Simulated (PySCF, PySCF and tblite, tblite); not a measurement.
# C₇H₁₄Si: a path driven as ring inversion, and NMR exchange, part 2 of 4

PySCF and tblite. Atoms count from 0. The steps go on from the part before.

### Step 13. Shieldings, start: PBE0/pcSseg-1

The job: settings as JSON, then the geometry in Å.

```
{"job": {"kind": "nmr", "xc": "PBE0", "basis": "pcSseg-1", "pop": false}, "charge": 0, "multiplicity": 1}
C      0.638156     1.540366     0.581896
C     -0.676600     1.580185     0.736834
C     -1.699823     1.044312    -0.218696
C     -1.997165    -0.439761     0.038753
Si    -0.612610    -1.660676    -0.442380
C      1.012780    -1.363060     0.509052
C      2.001011    -0.413544    -0.166781
C      1.365678     0.923498    -0.568286
H      1.274307     1.946560     1.359000
H     -1.081739     2.017564     1.641022
H     -1.370049     1.173188    -1.251278
H     -2.623628     1.616951    -0.096330
H     -2.244494    -0.565204     1.095128
H     -2.895635    -0.712687    -0.518608
H     -1.099732    -3.009383    -0.112016
H     -0.379383    -1.601489    -1.893666
H      0.780226    -0.979050     1.504067
H      1.514342    -2.320731     0.659709
H      2.406345    -0.889357    -1.062776
H      2.837151    -0.223745     0.512930
H      2.155738     1.600356    -0.906197
H      0.684711     0.755093    -1.402226
```

Output:

```text
coarse grid: 17912 points
cycle   1  E = -564.0352077320  dE =  7.845e-01  |g| = 4.705e-01  |ddm| = 4.129e+00
cycle   2  E = -564.0166020221  dE =  1.861e-02  |g| = 5.491e-01  |ddm| = 9.426e-01
cycle   3  E = -564.0955946973  dE = -7.899e-02  |g| = 4.959e-02  |ddm| = 5.608e-01
cycle   4  E = -564.0961495320  dE = -5.548e-04  |g| = 1.392e-02  |ddm| = 7.465e-02
cycle   5  E = -564.0961918736  dE = -4.234e-05  |g| = 5.310e-03  |ddm| = 1.972e-02
cycle   6  E = -564.0961986672  dE = -6.794e-06  |g| = 1.440e-03  |ddm| = 6.121e-03
final grid: 165592 points
cycle   7  E = -564.1452496029  dE = -5.657e-05  |g| = 9.469e-03  |ddm| = 3.963e-02
cycle   8  E = -564.1452357312  dE =  1.387e-05  |g| = 1.201e-02  |ddm| = 1.928e-02
cycle   9  E = -564.1452729790  dE = -3.725e-05  |g| = 1.243e-03  |ddm| = 1.137e-02
cycle  10  E = -564.1452733163  dE = -3.373e-07  |g| = 4.700e-04  |ddm| = 1.428e-03
cycle  11  E = -564.1452733715  dE = -5.514e-08  |g| = 8.485e-05  |ddm| = 4.924e-04
cycle  12  E = -564.1452733731  dE = -1.643e-09  |g| = 2.748e-05  |ddm| = 1.136e-04
cycle  13  E = -564.1452733733  dE = -1.899e-10  |g| = 4.511e-06  |ddm| = 3.266e-05
converged SCF energy = -564.1452733733

GIAO shielding tensors (ppm)
atom      isotropic    diamagn.    paramagn.     s11        s22        s33       span
  0 C       48.884     256.927    -208.043    -64.648     57.401    153.900    218.548
  1 C       46.597     255.646    -209.049    -71.966     57.703    154.055    226.021
  2 C      160.380     248.013     -87.633    144.757    164.412    171.972     27.215
  3 C      172.154     251.227     -79.073    160.986    172.617    182.859     21.873
  4 Si     385.443     879.419    -493.976    342.447    388.364    425.518     83.071
  5 C      176.228     252.094     -75.866    166.214    178.149    184.321     18.107
  6 C      159.198     246.042     -86.843    150.136    161.899    165.561     15.424
  7 C      156.489     249.244     -92.755    137.980    157.640    173.847     35.867
  8 H       26.041      32.077      -6.036     23.177     27.210     27.735      4.557
  9 H       25.554      31.654      -6.099     22.663     26.342     27.659      4.996
 10 H       29.261      31.347      -2.085     26.143     28.393     33.247      7.104
 11 H       29.376      29.627      -0.251     24.229     27.288     36.612     12.383
 12 H       31.017      31.138      -0.121     27.041     29.165     36.845      9.804
 13 H       30.764      29.735       1.029     25.393     28.476     38.423     13.030
 14 H       27.556      29.106      -1.550     23.423     25.734     33.512     10.090
 15 H       27.612      29.532      -1.920     24.786     25.725     32.325      7.539
 16 H       30.601      32.313      -1.712     27.454     29.201     35.149      7.695
 17 H       30.851      29.818       1.033     24.928     28.911     38.715     13.787
 18 H       30.041      30.190      -0.149     25.691     27.974     36.457     10.765
 19 H       29.878      30.198      -0.320     24.511     28.069     37.055     12.544
 20 H       29.546      29.866      -0.321     24.866     26.936     36.835     11.969
 21 H       29.332      32.398      -3.066     26.835     28.772     32.389      5.554
```

Run time: 37 s. Hardware: 1 thread of Arm Neoverse V1, shared host; peak memory 0.89 GiB.

Key values: HOMO -7.06 eV, LUMO 0.38 eV; dipole 0.47 D.

### Step 14. Shieldings, saddle of leg 2: PBE0/pcSseg-1

The job: settings as JSON, then the geometry in Å.

```
{"job": {"kind": "nmr", "xc": "PBE0", "basis": "pcSseg-1", "pop": false}, "charge": 0, "multiplicity": 1}
C      0.669294     1.836663    -0.185788
C     -0.498387     1.900896     0.439087
C     -1.461343     0.795420     0.757482
C     -1.806450    -0.101137    -0.443530
Si    -0.755898    -1.683955    -0.597695
C      0.812823    -1.619173     0.484650
C      1.746650    -0.403074     0.361250
C      1.385088     0.631474    -0.721978
H      1.206569     2.768661    -0.316101
H     -0.823235     2.879572     0.772684
H     -2.380021     1.254153     1.131695
H     -1.059675     0.188924     1.573686
H     -2.850471    -0.404150    -0.353529
H     -1.750222     0.498219    -1.352738
H     -1.537868    -2.830539    -0.106810
H     -0.429294    -1.939750    -2.009279
H      0.503434    -1.727009     1.526043
H      1.380323    -2.524725     0.263152
H      2.755195    -0.766397     0.152921
H      1.794693     0.118177     1.319907
H      2.307716     0.976422    -1.193746
H      0.791078     0.151326    -1.501364
```

Output:

```text
coarse grid: 17912 points
cycle   1  E = -564.0198455309  dE =  7.745e-01  |g| = 4.679e-01  |ddm| = 4.143e+00
cycle   2  E = -564.0008326449  dE =  1.901e-02  |g| = 5.473e-01  |ddm| = 9.410e-01
cycle   3  E = -564.0793491210  dE = -7.852e-02  |g| = 5.027e-02  |ddm| = 5.693e-01
cycle   4  E = -564.0799150756  dE = -5.660e-04  |g| = 1.553e-02  |ddm| = 8.087e-02
cycle   5  E = -564.0799682667  dE = -5.319e-05  |g| = 6.076e-03  |ddm| = 2.261e-02
cycle   6  E = -564.0799769686  dE = -8.702e-06  |g| = 1.619e-03  |ddm| = 6.650e-03
final grid: 165592 points
cycle   7  E = -564.1286219323  dE = -5.603e-05  |g| = 9.559e-03  |ddm| = 4.621e-02
cycle   8  E = -564.1286066094  dE =  1.532e-05  |g| = 1.233e-02  |ddm| = 2.047e-02
cycle   9  E = -564.1286458483  dE = -3.924e-05  |g| = 1.119e-03  |ddm| = 1.194e-02
cycle  10  E = -564.1286461146  dE = -2.663e-07  |g| = 4.559e-04  |ddm| = 1.305e-03
cycle  11  E = -564.1286461665  dE = -5.188e-08  |g| = 8.941e-05  |ddm| = 4.789e-04
cycle  12  E = -564.1286461683  dE = -1.809e-09  |g| = 3.016e-05  |ddm| = 1.206e-04
cycle  13  E = -564.1286461685  dE = -2.331e-10  |g| = 3.549e-06  |ddm| = 3.420e-05
converged SCF energy = -564.1286461685

GIAO shielding tensors (ppm)
atom      isotropic    diamagn.    paramagn.     s11        s22        s33       span
  0 C       44.528     254.563    -210.035    -75.812     54.023    155.374    231.186
  1 C       45.412     254.337    -208.925    -69.935     52.564    153.607    223.542
  2 C      161.749     247.827     -86.078    153.408    158.952    172.888     19.480
  3 C      182.295     250.871     -68.576    161.349    183.820    201.717     40.368
  4 Si     392.652     879.169    -486.518    345.079    394.222    438.654     93.574
  5 C      177.112     251.218     -74.105    156.119    172.169    203.050     46.931
  6 C      162.345     244.205     -81.860    148.804    160.222    178.008     29.204
  7 C      154.951     249.582     -94.632    140.284    153.679    170.889     30.605
  8 H       25.475      30.151      -4.676     22.600     25.969     27.856      5.256
  9 H       25.491      29.955      -4.464     22.611     26.035     27.827      5.216
 10 H       29.267      30.145      -0.877     23.272     28.149     36.381     13.108
 11 H       29.399      31.898      -2.499     26.099     28.865     33.233      7.134
 12 H       30.499      29.979       0.520     25.031     28.669     37.798     12.767
 13 H       31.045      31.143      -0.098     27.591     28.549     36.995      9.405
 14 H       27.591      28.887      -1.296     23.616     25.687     33.470      9.854
 15 H       27.232      29.009      -1.777     24.092     24.797     32.808      8.716
 16 H       30.307      31.115      -0.808     25.973     28.208     36.740     10.767
 17 H       30.431      29.666       0.765     24.761     28.914     37.617     12.856
 18 H       29.603      30.124      -0.521     23.067     29.386     36.356     13.288
 19 H       30.179      30.658      -0.479     26.244     29.109     35.184      8.940
 20 H       29.397      30.859      -1.462     24.018     28.102     36.073     12.055
 21 H       29.566      32.122      -2.556     26.726     29.929     32.043      5.317
```

Wall time 37 s (1 thread of Arm Neoverse V1, shared host); peak memory 0.9 GiB.

Key values: HOMO -7.00 eV, LUMO 0.30 eV; dipole 0.55 D.

### Step 15. Single-point energy, minimum 1: PBE0/pcSseg-1

The job: settings as JSON, then the geometry in Å.

```
{"job": {"kind": "sp", "xc": "PBE0", "basis": "pcSseg-1", "pop": false}, "charge": 0, "multiplicity": 1}
C      0.701174     1.622042     0.312810
C     -0.535956     1.631815     0.788614
C     -1.781366     0.870277     0.439795
C     -1.744793    -0.176919    -0.672148
Si    -0.683456    -1.718978    -0.295011
C      0.927759    -1.318259     0.634255
C      1.935967    -0.500242    -0.167068
C      1.315888     0.772867    -0.756510
H      1.408755     2.293260     0.787648
H     -0.733697     2.331829     1.595963
H     -2.542834     1.620275     0.188400
H     -2.127067     0.386976     1.361411
H     -2.772208    -0.517678    -0.824917
H     -1.455690     0.298736    -1.608763
H     -1.469830    -2.620163     0.562328
H     -0.380916    -2.399362    -1.563574
H      0.686242    -0.779198     1.552060
H      1.402715    -2.251624     0.941945
H      2.329798    -1.107183    -0.985603
H      2.777250    -0.225820     0.476600
H      2.103542     1.348392    -1.250733
H      0.587500     0.492607    -1.512624
```

Output:

```text
coarse grid: 17912 points
cycle   1  E = -564.0302180876  dE =  7.892e-01  |g| = 4.735e-01  |ddm| = 4.152e+00
cycle   2  E = -564.0083283802  dE =  2.189e-02  |g| = 5.631e-01  |ddm| = 9.631e-01
cycle   3  E = -564.0911946397  dE = -8.287e-02  |g| = 5.330e-02  |ddm| = 5.830e-01
cycle   4  E = -564.0917558021  dE = -5.612e-04  |g| = 2.333e-02  |ddm| = 7.975e-02
cycle   5  E = -564.0918570317  dE = -1.012e-04  |g| = 1.219e-02  |ddm| = 2.871e-02
cycle   6  E = -564.0918944524  dE = -3.742e-05  |g| = 1.777e-03  |ddm| = 1.190e-02
cycle   7  E = -564.0918952502  dE = -7.978e-07  |g| = 3.797e-04  |ddm| = 2.186e-03
final grid: 165592 points
cycle   8  E = -564.1417451644  dE = -5.363e-05  |g| = 9.206e-03  |ddm| = 3.569e-02
cycle   9  E = -564.1417349102  dE =  1.025e-05  |g| = 1.118e-02  |ddm| = 1.859e-02
cycle  10  E = -564.1417674922  dE = -3.258e-05  |g| = 7.584e-04  |ddm| = 1.084e-02
cycle  11  E = -564.1417676235  dE = -1.314e-07  |g| = 1.959e-04  |ddm| = 1.088e-03
cycle  12  E = -564.1417676306  dE = -7.007e-09  |g| = 1.056e-04  |ddm| = 2.496e-04
cycle  13  E = -564.1417676332  dE = -2.658e-09  |g| = 2.989e-05  |ddm| = 1.116e-04
cycle  14  E = -564.1417676334  dE = -2.267e-10  |g| = 4.410e-06  |ddm| = 3.237e-05
converged SCF energy = -564.1417676334
```

Wall time 18 s (1 thread of Arm Neoverse V1, shared host); peak memory 0.75 GiB.

This run: HOMO -6.99 eV, LUMO 0.59 eV; dipole 0.43 D.

**Single-point energy, minimum 2: PBE0/pcSseg-1**

The job: settings as JSON, then the geometry in Å.

```
{"job": {"kind": "sp", "xc": "PBE0", "basis": "pcSseg-1", "pop": false}, "charge": 0, "multiplicity": 1}
C      0.746114     1.374042    -0.804084
C     -0.521133     1.615266    -0.496491
C     -1.217572     1.182309     0.751592
C     -1.935515    -0.156177     0.511978
Si    -1.034641    -1.330805    -0.694956
C      0.812005    -1.617598    -0.300678
C      1.452656    -0.633559     0.676733
C      1.796870     0.726622     0.053792
H      1.104897     1.713754    -1.767831
H     -1.148609     2.112258    -1.225394
H     -1.945793     1.940963     1.051922
H     -0.498285     1.081905     1.563563
H     -2.115511    -0.646054     1.469999
H     -2.920290     0.041694     0.085202
H     -1.724438    -2.629590    -0.594215
H     -1.192177    -0.848309    -2.073057
H      0.911741    -2.619342     0.121811
H      1.388299    -1.623598    -1.226767
H      2.390464    -1.058674     1.050226
H      0.800419    -0.512044     1.541072
H      2.063430     1.414454     0.864457
H      2.691085     0.596491    -0.560583
```

Output:

```text
coarse grid: 17912 points
cycle   1  E = -564.0292059716  dE =  7.858e-01  |g| = 4.638e-01  |ddm| = 4.140e+00
cycle   2  E = -564.0109667389  dE =  1.824e-02  |g| = 5.416e-01  |ddm| = 9.385e-01
cycle   3  E = -564.0876432766  dE = -7.668e-02  |g| = 5.069e-02  |ddm| = 5.630e-01
cycle   4  E = -564.0882055517  dE = -5.623e-04  |g| = 1.642e-02  |ddm| = 7.652e-02
cycle   5  E = -564.0882536606  dE = -4.811e-05  |g| = 9.017e-03  |ddm| = 2.324e-02
cycle   6  E = -564.0882730449  dE = -1.938e-05  |g| = 2.254e-03  |ddm| = 9.166e-03
cycle   7  E = -564.0882743499  dE = -1.305e-06  |g| = 3.643e-04  |ddm| = 2.361e-03
final grid: 165592 points
cycle   8  E = -564.1377773523  dE = -5.691e-05  |g| = 9.100e-03  |ddm| = 3.622e-02
cycle   9  E = -564.1377665419  dE =  1.081e-05  |g| = 1.121e-02  |ddm| = 1.881e-02
cycle  10  E = -564.1377991550  dE = -3.261e-05  |g| = 7.029e-04  |ddm| = 1.088e-02
cycle  11  E = -564.1377992582  dE = -1.032e-07  |g| = 2.662e-04  |ddm| = 1.059e-03
cycle  12  E = -564.1377992735  dE = -1.530e-08  |g| = 1.139e-04  |ddm| = 3.236e-04
cycle  13  E = -564.1377992766  dE = -3.077e-09  |g| = 2.941e-05  |ddm| = 1.234e-04
cycle  14  E = -564.1377992768  dE = -2.199e-10  |g| = 5.002e-06  |ddm| = 3.359e-05
converged SCF energy = -564.1377992768
```

Wall time 19 s (1 thread of Arm Neoverse V1, shared host); peak memory 0.74 GiB.

Key values: HOMO -7.08 eV, LUMO 0.28 eV; dipole 0.95 D.

### Step 16. Single-point energy, saddle of leg 3: PBE0/pcSseg-1

The job: settings as JSON, then the geometry in Å.

```
{"job": {"kind": "sp", "xc": "PBE0", "basis": "pcSseg-1", "pop": false}, "charge": 0, "multiplicity": 1}
C      0.848847     1.249142    -0.740725
C     -0.439822     1.562132    -0.704319
C     -1.331704     1.382552     0.485195
C     -1.727692    -0.092540     0.711669
Si    -1.094913    -1.314377    -0.608803
C      0.800450    -1.558538    -0.565375
C      1.525406    -0.842302     0.574785
C      1.638722     0.693621     0.403565
H      1.397555     1.400576    -1.661226
H     -0.907515     1.965775    -1.592254
H     -2.231730     1.983019     0.344778
H     -0.824805     1.761576     1.376406
H     -1.373988    -0.419488     1.690174
H     -2.814360    -0.171040     0.752470
H     -1.727357    -2.607834    -0.290255
H     -1.532294    -0.912966    -1.950699
H      0.999651    -2.627211    -0.464609
H      1.243521    -1.258654    -1.514753
H      2.535003    -1.253175     0.660697
H      1.014199    -1.069066     1.511987
H      1.314919     1.173787     1.329609
H      2.687908     0.955011     0.251681
```

Output:

```text
coarse grid: 17912 points
cycle   1  E = -564.0226253006  dE =  7.803e-01  |g| = 4.659e-01  |ddm| = 4.180e+00
cycle   2  E = -564.0032972587  dE =  1.933e-02  |g| = 5.471e-01  |ddm| = 9.470e-01
cycle   3  E = -564.0813970180  dE = -7.810e-02  |g| = 5.163e-02  |ddm| = 5.715e-01
cycle   4  E = -564.0819915731  dE = -5.946e-04  |g| = 1.444e-02  |ddm| = 7.676e-02
cycle   5  E = -564.0820309854  dE = -3.941e-05  |g| = 7.215e-03  |ddm| = 2.102e-02
cycle   6  E = -564.0820432603  dE = -1.227e-05  |g| = 2.051e-03  |ddm| = 7.521e-03
cycle   7  E = -564.0820443245  dE = -1.064e-06  |g| = 4.316e-04  |ddm| = 2.207e-03
final grid: 165592 points
cycle   8  E = -564.1318153010  dE = -5.582e-05  |g| = 9.327e-03  |ddm| = 4.118e-02
cycle   9  E = -564.1318036424  dE =  1.166e-05  |g| = 1.154e-02  |ddm| = 1.954e-02
cycle  10  E = -564.1318382545  dE = -3.461e-05  |g| = 7.153e-04  |ddm| = 1.129e-02
cycle  11  E = -564.1318383631  dE = -1.086e-07  |g| = 2.379e-04  |ddm| = 1.071e-03
cycle  12  E = -564.1318383745  dE = -1.140e-08  |g| = 1.109e-04  |ddm| = 2.885e-04
cycle  13  E = -564.1318383775  dE = -2.914e-09  |g| = 3.224e-05  |ddm| = 1.230e-04
cycle  14  E = -564.1318383777  dE = -2.594e-10  |g| = 5.191e-06  |ddm| = 3.529e-05
converged SCF energy = -564.1318383777
```

Run time: 19 s. Hardware: 1 thread of Arm Neoverse V1, shared host; peak memory 0.75 GiB.

Key values: HOMO -7.15 eV, LUMO 0.26 eV; dipole 0.84 D.

Single-point energy, minimum 3: PBE0/pcSseg-1:

The job: settings as JSON, then the geometry in Å.

```
{"job": {"kind": "sp", "xc": "PBE0", "basis": "pcSseg-1", "pop": false}, "charge": 0, "multiplicity": 1}
C      1.107956     1.404118    -0.113308
C     -0.082048     1.813067    -0.530072
C     -1.486034     1.371206    -0.236341
C     -1.730172     0.202345     0.716769
Si    -1.127794    -1.495269     0.082930
C      0.529014    -1.408608    -0.848497
C      1.723285    -1.017368     0.016556
C      1.473625     0.276469     0.801736
H      1.969246     1.922258    -0.521376
H     -0.085540     2.648999    -1.224417
H     -1.953440     1.137551    -1.200325
H     -2.014414     2.253037     0.149319
H     -1.318737     0.441614     1.696853
H     -2.810830     0.130564     0.865353
H     -1.017415    -2.409028     1.230201
H     -2.132308    -2.016884    -0.857623
H      0.732253    -2.378988    -1.305008
H      0.440481    -0.695284    -1.669900
H      2.606038    -0.889155    -0.617161
H      1.939252    -1.819540     0.726082
H      0.699457     0.095422     1.542473
H      2.389540     0.542584     1.336655
```

Output:

```text
coarse grid: 17912 points
cycle   1  E = -564.0312147950  dE =  7.900e-01  |g| = 4.733e-01  |ddm| = 4.153e+00
cycle   2  E = -564.0092599751  dE =  2.195e-02  |g| = 5.631e-01  |ddm| = 9.633e-01
cycle   3  E = -564.0921279731  dE = -8.287e-02  |g| = 5.335e-02  |ddm| = 5.832e-01
cycle   4  E = -564.0926882114  dE = -5.602e-04  |g| = 2.349e-02  |ddm| = 7.985e-02
cycle   5  E = -564.0927912895  dE = -1.031e-04  |g| = 1.220e-02  |ddm| = 2.886e-02
cycle   6  E = -564.0928287577  dE = -3.747e-05  |g| = 1.774e-03  |ddm| = 1.193e-02
cycle   7  E = -564.0928295528  dE = -7.951e-07  |g| = 3.798e-04  |ddm| = 2.187e-03
final grid: 165592 points
cycle   8  E = -564.1417292882  dE = -4.961e-05  |g| = 9.006e-03  |ddm| = 3.796e-02
cycle   9  E = -564.1417184830  dE =  1.081e-05  |g| = 1.113e-02  |ddm| = 1.845e-02
cycle  10  E = -564.1417507077  dE = -3.222e-05  |g| = 7.968e-04  |ddm| = 1.075e-02
cycle  11  E = -564.1417508376  dE = -1.299e-07  |g| = 3.237e-04  |ddm| = 1.097e-03
cycle  12  E = -564.1417508621  dE = -2.448e-08  |g| = 1.005e-04  |ddm| = 3.421e-04
cycle  13  E = -564.1417508645  dE = -2.426e-09  |g| = 2.608e-05  |ddm| = 1.171e-04
cycle  14  E = -564.1417508647  dE = -1.705e-10  |g| = 4.293e-06  |ddm| = 3.185e-05
converged SCF energy = -564.1417508647
```

Run time: 18 s. Hardware: 1 thread of Arm Neoverse V1, shared host; peak memory 0.74 GiB.

Key values: HOMO -6.99 eV, LUMO 0.59 eV; dipole 0.43 D.

### Step 17. Single-point energy, saddle of leg 4: PBE0/pcSseg-1

The job: settings as JSON, then the geometry in Å.

```
{"job": {"kind": "sp", "xc": "PBE0", "basis": "pcSseg-1", "pop": false}, "charge": 0, "multiplicity": 1}
C      0.992336     1.265779    -0.539417
C     -0.257287     1.663530    -0.725513
C     -1.349123     1.543494     0.298011
C     -1.903055     0.122586     0.553444
Si    -1.078047    -1.444000    -0.183231
C      0.751677    -1.517809    -0.710641
C      1.788443    -0.947291     0.252659
C      1.471164     0.501135     0.651668
H      1.730879     1.426838    -1.314864
H     -0.523509     2.159816    -1.649300
H     -2.174344     2.191340    -0.003440
H     -0.967916     1.942101     1.242627
H     -1.970896    -0.023561     1.633092
H     -2.934579     0.088273     0.198124
H     -1.279410    -2.490374     0.836525
H     -1.834027    -1.814332    -1.392002
H      0.989645    -2.568979    -0.888759
H      0.858223    -1.017372    -1.674092
H      2.771619    -0.982993    -0.226247
H      1.839328    -1.563217     1.153055
H      0.706848     0.497948     1.427384
H      2.372030     0.967087     1.060915
```

Output:

```text
coarse grid: 17912 points
cycle   1  E = -564.0221364845  dE =  7.787e-01  |g| = 4.656e-01  |ddm| = 4.135e+00
cycle   2  E = -564.0060585506  dE =  1.608e-02  |g| = 5.365e-01  |ddm| = 9.246e-01
cycle   3  E = -564.0811069053  dE = -7.505e-02  |g| = 5.116e-02  |ddm| = 5.505e-01
cycle   4  E = -564.0816816744  dE = -5.748e-04  |g| = 1.647e-02  |ddm| = 7.894e-02
cycle   5  E = -564.0817279334  dE = -4.626e-05  |g| = 9.419e-03  |ddm| = 2.294e-02
cycle   6  E = -564.0817496313  dE = -2.170e-05  |g| = 2.120e-03  |ddm| = 9.458e-03
cycle   7  E = -564.0817507898  dE = -1.159e-06  |g| = 3.792e-04  |ddm| = 2.339e-03
final grid: 165592 points
cycle   8  E = -564.1332442140  dE = -7.837e-05  |g| = 9.439e-03  |ddm| = 4.832e-02
cycle   9  E = -564.1332357287  dE =  8.485e-06  |g| = 1.108e-02  |ddm| = 1.912e-02
cycle  10  E = -564.1332678092  dE = -3.208e-05  |g| = 8.829e-04  |ddm| = 1.078e-02
cycle  11  E = -564.1332679823  dE = -1.731e-07  |g| = 2.442e-04  |ddm| = 1.308e-03
cycle  12  E = -564.1332679929  dE = -1.056e-08  |g| = 1.474e-04  |ddm| = 3.520e-04
cycle  13  E = -564.1332679981  dE = -5.244e-09  |g| = 3.387e-05  |ddm| = 1.487e-04
cycle  14  E = -564.1332679984  dE = -2.817e-10  |g| = 6.266e-06  |ddm| = 3.816e-05
converged SCF energy = -564.1332679984
```

Wall time 18 s (1 thread of Arm Neoverse V1, shared host); peak memory 0.74 GiB.

In short: HOMO -7.08 eV, LUMO 0.27 eV; dipole 0.76 D.

(Continued in part 3 of 4.)
